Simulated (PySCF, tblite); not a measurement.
**C3H9BrOSi: geometry, infrared bands and NMR shifts**

What infrared bands and NMR shifts should C3H9BrOSi (`CC[C@@H](Br)[SiH2]O`) show?

The runs use tblite 0.8.0 and PySCF 2.14.0, with density-fitted response routines of our own; the level of theory stands in each step. All values are computed, except where a source is named. Atoms are numbered from 0 throughout.

### Step 1. The molecule as given

15 atoms, charge 0, multiplicity 1; geometry from: force field or distance geometry start.

Bonds of the start (Å): C0–C1 1.52, C1–C2 1.50, C2–Br3 1.94, C2–Si4 1.89, Si4–O5 1.71, C0–H6 1.11, C0–H7 1.11, C0–H8 1.10, C1–H9 1.11, C1–H10 1.11, C2–H11 1.10, Si4–H12 1.46, Si4–H13 1.46, O5–H14 0.97.

### Step 2. Optimising the geometry with GFN2-xTB

Job settings and geometry (Å):

```
{"job": {"kind": "relax", "xc": "GFN2-xTB", "basis": "xTB"}, "charge": 0, "multiplicity": 1}
C      1.536900     0.381800    -0.808000
C      1.076500     0.309600     0.636100
C     -0.134900    -0.563000     0.759100
Br    -0.636900    -0.593100     2.628200
Si    -1.610400     0.231300    -0.108300
O     -2.496100    -1.024900    -0.855200
H      2.351300    -0.372100    -0.898900
H      1.897500     1.422600    -0.953800
H      0.668600     0.116100    -1.433200
H      0.932000     1.338600     1.018600
H      1.889200    -0.137100     1.241200
H      0.027200    -1.590700     0.416900
H     -1.067900     1.185400    -1.068800
H     -2.471900     0.846500     0.891200
H     -1.965600    -1.543200    -1.487000
```

Started as:

```bash
$ OMP_NUM_THREADS=1 python probes_run.py task.json out
```

The driver reads the jobs from task.json and runs them one after another.

The log of the run:

```text
step      E/eV     max force
  0    -569.23099    2.110
  1    -569.40702    0.934
  2    -569.50450    1.209
  3    -569.54715    0.710
  4    -569.61348    0.412
  5    -569.63169    0.339
  6    -569.65535    0.241
  7    -569.66215    0.190
  8    -569.66871    0.201
  9    -569.67465    0.220
 10    -569.68134    0.179
 11    -569.68647    0.170
 12    -569.69068    0.179
 13    -569.69459    0.180
 14    -569.69857    0.172
 15    -569.70221    0.167
 16    -569.70544    0.149
 17    -569.70861    0.203
 18    -569.71172    0.181
 19    -569.71447    0.141
 20    -569.71688    0.131
 21    -569.71905    0.151
 22    -569.72111    0.166
 23    -569.72290    0.107
 24    -569.72422    0.095
 25    -569.72548    0.118
 26    -569.72737    0.169
 27    -569.73009    0.185
 28    -569.73322    0.151
 29    -569.73622    0.145
 30    -569.73924    0.165
 31    -569.74259    0.248
 32    -569.74694    0.256
 33    -569.75201    0.174
 34    -569.75662    0.163
 35    -569.76062    0.206
 36    -569.76446    0.225
 37    -569.76653    0.154
 38    -569.76779    0.190
 39    -569.76964    0.092
 40    -569.77092    0.085
 41    -569.77292    0.097
 42    -569.77521    0.111
 43    -569.77756    0.111
 44    -569.77900    0.088
 45    -569.77984    0.082
 46    -569.78069    0.078
 47    -569.78167    0.072
 48    -569.78244    0.072
 49    -569.78300    0.063
 50    -569.78355    0.076
 51    -569.78421    0.077
 52    -569.78483    0.063
 53    -569.78527    0.052
 54    -569.78557    0.055
 55    -569.78589    0.057
 56    -569.78634    0.068
 57    -569.78679    0.050
 58    -569.78716    0.058
 59    -569.78752    0.057
 60    -569.78800    0.064
 61    -569.78859    0.076
 62    -569.78914    0.055
 63    -569.78954    0.047
 64    -569.78992    0.055
 65    -569.79044    0.062
 66    -569.79117    0.076
 67    -569.79189    0.069
 68    -569.79236    0.054
 69    -569.79268    0.052
 70    -569.79294    0.039
 71    -569.79334    0.042
 72    -569.79369    0.037
 73    -569.79394    0.038
 74    -569.79410    0.038
 75    -569.79429    0.045
 76    -569.79455    0.044
 77    -569.79479    0.029
 78    -569.79493    0.026
 79    -569.79500    0.019
 80    -569.79506    0.017
 81    -569.79511    0.017
 82    -569.79515    0.013
 83    -569.79518    0.016
 84    -569.79520    0.013
 85    -569.79523    0.013
 86    -569.79527    0.013
 87    -569.79531    0.012
 88    -569.79534    0.012
 89    -569.79536    0.013
 90    -569.79538    0.013
 91    -569.79542    0.020
 92    -569.79548    0.025
 93    -569.79554    0.024
 94    -569.79560    0.020
 95    -569.79567    0.020
 96    -569.79576    0.021
 97    -569.79584    0.022
 98    -569.79590    0.021
 99    -569.79593    0.017
100    -569.79597    0.017
101    -569.79603    0.021
102    -569.79612    0.022
103    -569.79619    0.017
104    -569.79623    0.016
105    -569.79625    0.014
106    -569.79629    0.013
107    -569.79633    0.014
108    -569.79637    0.026
109    -569.79640    0.031
110    -569.79643    0.017
111    -569.79650    0.028
112    -569.79663    0.047
113    -569.79695    0.073
114    -569.79775    0.078
115    -569.79809    0.212
116    -569.79936    0.092
117    -569.80045    0.051
118    -569.80107    0.357
119    -569.80261    0.142
120    -569.80358    0.101
121    -569.80309    0.473
122    -569.80679    0.066
123    -569.80865    0.068
124    -569.80982    0.566
125    -569.81340    0.079
126    -569.81535    0.084
127    -569.81638    0.497
128    -569.81992    0.089
129    -569.82159    0.096
130    -569.82183    0.500
131    -569.82628    0.109
132    -569.82803    0.105
133    -569.83083    0.302
134    -569.83285    0.082
135    -569.83397    0.092
136    -569.83723    0.115
137    -569.83822    0.114
138    -569.83929    0.094
139    -569.84029    0.084
140    -569.84162    0.136
141    -569.84295    0.092
142    -569.84434    0.099
143    -569.84555    0.101
144    -569.84598    0.085
145    -569.84678    0.067
146    -569.84796    0.110
147    -569.84860    0.110
148    -569.84965    0.112
149    -569.85051    0.139
150    -569.85115    0.124
151    -569.85241    0.076
152    -569.85338    0.104
153    -569.85439    0.094
154    -569.85548    0.126
155    -569.85625    0.092
156    -569.85668    0.124
157    -569.85722    0.098
158    -569.85749    0.056
159    -569.85803    0.066
160    -569.85864    0.113
161    -569.85909    0.101
162    -569.85984    0.088
163    -569.86038    0.063
164    -569.86090    0.079
165    -569.86150    0.056
166    -569.86197    0.172
167    -569.86266    0.101
168    -569.86357    0.096
169    -569.86486    0.122
170    -569.86659    0.224
171    -569.86828    0.113
172    -569.86807    0.583
173    -569.87142    0.165
174    -569.87308    0.156
175    -569.85640    1.445
176    -569.87709    0.134
177    -569.87915    0.111
178    -569.82549    1.983
179    -569.88095    0.120
180    -569.88245    0.136
181    -569.75949    2.597
182    -569.88414    0.151
183    -569.88562    0.164
184    -569.81235    2.134
185    -569.88808    0.173
186    -569.89010    0.185
187    -569.84561    1.734
188    -569.89311    0.192
189    -569.89534    0.210
190    -569.85949    1.527
191    -569.89849    0.212
192    -569.90061    0.231
193    -569.89374    0.956
194    -569.90483    0.227
195    -569.90676    0.270
196    -569.90545    0.546
197    -569.91136    0.467
198    -569.91276    0.122
199    -569.91571    0.130
200    -569.91855    0.401
201    -569.92097    0.061
202    -569.92194    0.041
203    -569.92267    0.053
204    -569.92298    0.033
205    -569.92333    0.034
206    -569.92352    0.035
207    -569.92367    0.026
208    -569.92378    0.028
209    -569.92388    0.021
210    -569.92396    0.014
211    -569.92401    0.011
212    -569.92404    0.011
213    -569.92405    0.009
```

Relaxation path: (not every step is listed)

```
step  energy from step 0 (eV)  largest force (eV/Å)
   0                   0.0000                2.1102
   1                  -0.1760                0.9338
   2                  -0.2735                1.2089
   3                  -0.3162                0.7099
   4                  -0.3825                0.4117
   5                  -0.4007                0.3388
   6                  -0.4244                0.2414
   7                  -0.4312                0.1903
   8                  -0.4377                0.2011
  28                  -0.5022                0.1513
  48                  -0.5514                0.0718
  68                  -0.5614                0.0540
  88                  -0.5643                0.0117
 108                  -0.5654                0.0257
 128                  -0.5889                0.0886
 148                  -0.6187                0.1119
 168                  -0.6326                0.0964
 188                  -0.6621                0.1925
 208                  -0.6928                0.0277
 209                  -0.6929                0.0212
 210                  -0.6930                0.0139
 211                  -0.6930                0.0108
 212                  -0.6930                0.0108
 213                  -0.6931                0.0092
```

Close pairs (by a distance rule), those that changed most:

| bond | before (Å) | after (Å) | change (Å) |
| --- | --- | --- | --- |
| Si4–O5 | 1.709 | 1.616 | -0.093 |
| C2–Br3 | 1.936 | 1.984 | +0.048 |
| C2–Si4 | 1.887 | 1.920 | +0.033 |
| C0–H6 | 1.113 | 1.088 | -0.025 |
| C0–H7 | 1.111 | 1.087 | -0.024 |
| C1–C2 | 1.498 | 1.517 | +0.019 |
| O5–H14 | 0.974 | 0.956 | -0.018 |
| C0–H8 | 1.102 | 1.087 | -0.015 |

The next job starts from the end point, and lists it.

### Step 3. Vibrational analysis with GFN2-xTB

Job settings and geometry (Å):

```
{"job": {"kind": "ir", "xc": "GFN2-xTB", "basis": "xTB"}, "charge": 0, "multiplicity": 1}
C      1.712605     0.801810    -0.584939
C      1.089811     0.276954     0.702412
C     -0.037827    -0.693388     0.407123
Br    -0.706198    -1.416755     2.129429
Si    -1.564376     0.030342    -0.505103
O     -2.768425    -1.047017    -0.506992
H      2.062077    -0.021942    -1.204005
H      2.560841     1.441929    -0.354339
H      0.988644     1.378593    -1.155247
H      0.705766     1.115191     1.289458
H      1.861690    -0.218507     1.300088
H      0.352101    -1.573182    -0.107919
H     -1.284357     0.179593    -1.923321
H     -1.923657     1.255712     0.207142
H     -3.053107    -1.501343     0.284302
```

The log of the run:

```text
mode    cm-1     km/mol
  1      55.4      1.59
  2      91.3      0.25
  3     122.3      2.29
  4     174.7      2.95
  5     202.5      2.14
  6     236.8      1.16
  7     289.3     23.31
  8     300.8     87.03
  9     342.5     31.01
 10     487.2     29.99
 11     594.8     55.80
 12     642.9     17.07
 13     700.2     36.59
 14     741.0     52.46
 15     755.1    199.83
 16     801.9    463.03
 17     844.3      3.48
 18     927.1    166.50
 19     952.8      3.49
 20    1046.9     10.04
 21    1092.3      0.79
 22    1133.1      5.58
 23    1170.7     20.55
 24    1234.0      6.21
 25    1291.0      4.00
 26    1342.7      3.97
 27    1414.7      2.56
 28    1498.1      4.00
 29    1499.2      2.62
 30    1504.2      1.66
 31    2279.4    252.94
 32    2359.6    265.67
 33    2945.0     20.19
 34    2955.1     23.51
 35    2973.7     32.94
 36    3030.5     34.68
 37    3037.9     38.73
 38    3042.3     18.24
 39    3622.8     15.21
```

The strongest bands and the atoms that carry them (share of the mass-weighted mode):

| cm⁻¹ | km/mol | atoms |
| --- | --- | --- |
| 301 | 87.0 | H14 49 %, C0 12 % |
| 595 | 55.8 | H12 31 %, H13 25 %, C2 21 % |
| 741 | 52.5 | H13 50 %, H12 27 %, H14 13 % |
| 755 | 199.8 | H13 51 %, H12 44 % |
| 802 | 463.0 | H14 67 %, H12 13 %, O5 11 % |
| 927 | 166.5 | O5 55 %, Si4 37 % |
| 2279 | 252.9 | H13 96 % |
| 2360 | 265.7 | H12 96 % |

### Step 4. NMR shieldings: PBE0/pcSseg-1

Settings changed since step 3:

```diff
@@ -1,2 +1,2 @@
-{"job": {"kind": "ir", "xc": "GFN2-xTB", "basis": "xTB"}, "charge": 0, "multiplicity": 1}
+{"job": {"kind": "nmr", "xc": "PBE0", "basis": "pcSseg-1"}, "charge": 0, "multiplicity": 1}
 C      1.712605     0.801810    -0.584939
```

Method: GIAO PBE0/pcSseg-1 NMR shielding, non-relativistic, gas phase.

The log of the run:

```text
coarse grid: 56712 points
cycle   1  E = -3057.5885362251  dE = -7.342e-01  |g| = 9.963e-01  |ddm| = 3.443e+00
cycle   2  E = -3057.4632604945  dE =  1.253e-01  |g| = 1.156e+00  |ddm| = 1.547e+00
cycle   3  E = -3057.6872777397  dE = -2.240e-01  |g| = 2.421e-01  |ddm| = 1.216e+00
cycle   4  E = -3057.6967089367  dE = -9.431e-03  |g| = 5.101e-02  |ddm| = 1.857e-01
cycle   5  E = -3057.6970841442  dE = -3.752e-04  |g| = 1.906e-02  |ddm| = 5.626e-02
cycle   6  E = -3057.6971785487  dE = -9.440e-05  |g| = 4.561e-03  |ddm| = 2.357e-02
cycle   7  E = -3057.6971837735  dE = -5.225e-06  |g| = 1.393e-03  |ddm| = 5.231e-03
final grid: 118184 points
cycle   8  E = -3057.6971584025  dE =  2.340e-07  |g| = 1.798e-03  |ddm| = 3.480e-03
cycle   9  E = -3057.6971577402  dE =  6.623e-07  |g| = 2.433e-03  |ddm| = 3.378e-03
cycle  10  E = -3057.6971591694  dE = -1.429e-06  |g| = 1.994e-04  |ddm| = 2.039e-03
cycle  11  E = -3057.6971591803  dE = -1.095e-08  |g| = 1.919e-05  |ddm| = 2.116e-04
cycle  12  E = -3057.6971591804  dE = -5.548e-11  |g| = 6.363e-06  |ddm| = 1.633e-05
converged SCF energy = -3057.6971591804

GIAO shielding tensors (ppm)
atom      isotropic    diamagn.    paramagn.     s11        s22        s33       span
  0 C      170.733     248.183     -77.450    160.657    165.910    185.630     24.973
  1 C      152.837     247.286     -94.449    131.014    151.869    175.629     44.616
  2 C      131.757     252.131    -120.374     92.660    132.746    169.866     77.205
  3 Br    2286.006    3123.920    -837.914   1782.496   2087.790   2987.731   1205.235
  4 Si     372.426     878.206    -505.780    345.886    356.307    415.087     69.201
  5 O      316.008     385.693     -69.685    288.999    314.680    344.347     55.349
  6 H       30.833      30.298       0.535     26.638     29.046     36.814     10.176
  7 H       30.424      28.455       1.969     25.661     27.374     38.236     12.575
  8 H       31.018      30.839       0.180     25.856     30.488     36.712     10.856
  9 H       29.810      31.326      -1.516     25.281     30.594     33.555      8.273
 10 H       29.501      30.594      -1.092     23.329     30.693     34.481     11.152
 11 H       28.163      32.169      -4.005     22.759     27.203     34.527     11.768
 12 H       26.710      29.464      -2.754     22.229     26.134     31.768      9.539
 13 H       26.940      29.461      -2.521     23.285     25.851     31.685      8.400
 14 H       29.539      31.075      -1.536     19.335     28.350     40.933     21.598
```

Wall time 50 s (1 thread of Arm Neoverse N1, shared host); peak memory 0.76 GiB.

The references, computed at this level on geometries of the same kind, shield at (ppm): ¹H TMS 31.72, ¹³C TMS 186.9, ²⁹Si TMS 349.2, ¹⁷O H2O 336.1, ⁷⁹Br HBr 2622. Their shielding less the atom's gives the shift. The references are single molecules in the gas phase, so shifts against H2O, NH3, PH3, H3PO4 or CFCl3 are not on the usual liquid scales and can be off by tens of ppm. Atoms listed in one row are averaged.

```csv
atoms,environment,σ (ppm),δ (ppm),δ scaled to CDCl3
C2,sp3 CH bonded to Br and Si,131.8,55.2,37.1
C1,sp3 CH2,152.8,34.1,31.4
C0,methyl carbon,170.7,16.2,13.9
H12,"hydrogen on a silicon bonded to C, O",26.71,5.01,–
H13,"hydrogen on a silicon bonded to C, O",26.94,4.78,–
H11,hydrogen on an sp3 CH bonded to Br and Si,28.16,3.55,3.46
H10,hydrogen on an sp3 CH2,29.50,2.22,2.19
H14,hydrogen on an oxygen bonded to Si,29.54,2.18,–
H9,hydrogen on an sp3 CH2,29.81,1.91,1.90
"H6, H7, H8",hydrogen on a methyl carbon,30.76,0.96,1.01
Br3,bromine bonded to C,2286,336,–
Si4,"silicon bonded to C, O, 2 H",372.4,-23.3,–
O5,"oxygen bonded to Si, H",316.0,20.1,–
```

The scaled column applies a straight-line fit of computed shieldings to shifts measured in CDCl3, with any fitted terms for Cl, Br or S neighbours (root-mean-square error 0.16 ppm for H, 1.9 ppm for C).

Charges from the same density, by scheme (e):

```
atoms  Mulliken    IAO  Hirshfeld  ESP fit
   C0     -0.28  -0.42      -0.11    -0.22
   C1     -0.21  -0.25      -0.08     0.24
   C2     -0.51  -0.42      -0.09    -0.66
  Br3     -0.17  -0.10      -0.04    -0.09
  Si4      0.90   1.02       0.38     0.69
   O5     -0.55  -0.79      -0.31    -0.66
```

Mayer bond orders: C0–C1 1.05, C1–C2 0.98, C2–Br3 0.99, C2–Si4 0.77, Si4–O5 1.06.

### Step 5. Outcome

| quantity | value |
| --- | --- |
| strongest single infrared mode (GFN2-xTB) | 802 cm⁻¹, 463 km/mol |
| zero-point energy (GFN2-xTB) | 71.1 kcal/mol |
| ¹³C shifts against TMS (PBE0/pcSseg-1) | 55.2, 34.1, 16.2 ppm |
| ¹H shifts against TMS (PBE0/pcSseg-1, means over atoms taken as alike) | 5.01, 4.78, 3.55, 2.22, 2.18, 1.91, 0.96 ppm |
| ⁷⁹Br shifts against HBr (PBE0/pcSseg-1) | 336 ppm |
| ²⁹Si shifts against TMS (PBE0/pcSseg-1) | -23.3 ppm |
| ¹⁷O shifts against H2O (PBE0/pcSseg-1) | 20.1 ppm |

**Reading.** Relaxing lowered the energy by 0.693 eV in 213 steps; the close pair that moved most is Si4–O5, from 1.709 to 1.616 Å. All 39 modes are real, so the xTB geometry is a minimum. The strongest single mode, at 802 cm⁻¹, moves mainly H14. GFN2-xTB is a fitted tight-binding method: band positions and strengths are rough. Its intensities can rank the bands wrongly. C2 stands next to heavy halogen, whose spin-orbit shielding this run leaves out, so the computed shift lies too far downfield, most of all for carbon beside Br or I. At PBE0/pcSseg-1: The widest tensor belongs to Br3: span 1205 ppm, with a paramagnetic part of -838 ppm. Spin-orbit coupling is left out, which matters for shieldings and couplings at and beside the heavy atoms.
